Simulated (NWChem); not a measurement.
# C3H5Br; SMILES C/C=C\Br

All runs: NWChem. Pople sets run with spherical d functions. Coordinates come from a B3LYP/6-31G* (spherical d) optimisation. Level: PBE0/6-31G* with COSMO at NWChem's default radii, gas-phase geometry; rows give the dielectric constant.

| dielectric constant | electrostatic solvation energy (kcal/mol) | dipole in solution (D) |
|---|---|---|
| 4.8 | ? | ? |
| 20.7 | -2.7 | 2.59 |
| 25.0 | -2.7 | 2.60 |
| 46.7 | -2.8 | 2.62 |
| 78.4 | -2.8 | 2.63 |

Task: Some entries are withheld; supply them.

Result: 
- 4.8, electrostatic solvation energy (kcal/mol): -2.2
- 4.8, dipole in solution (D): 2.46
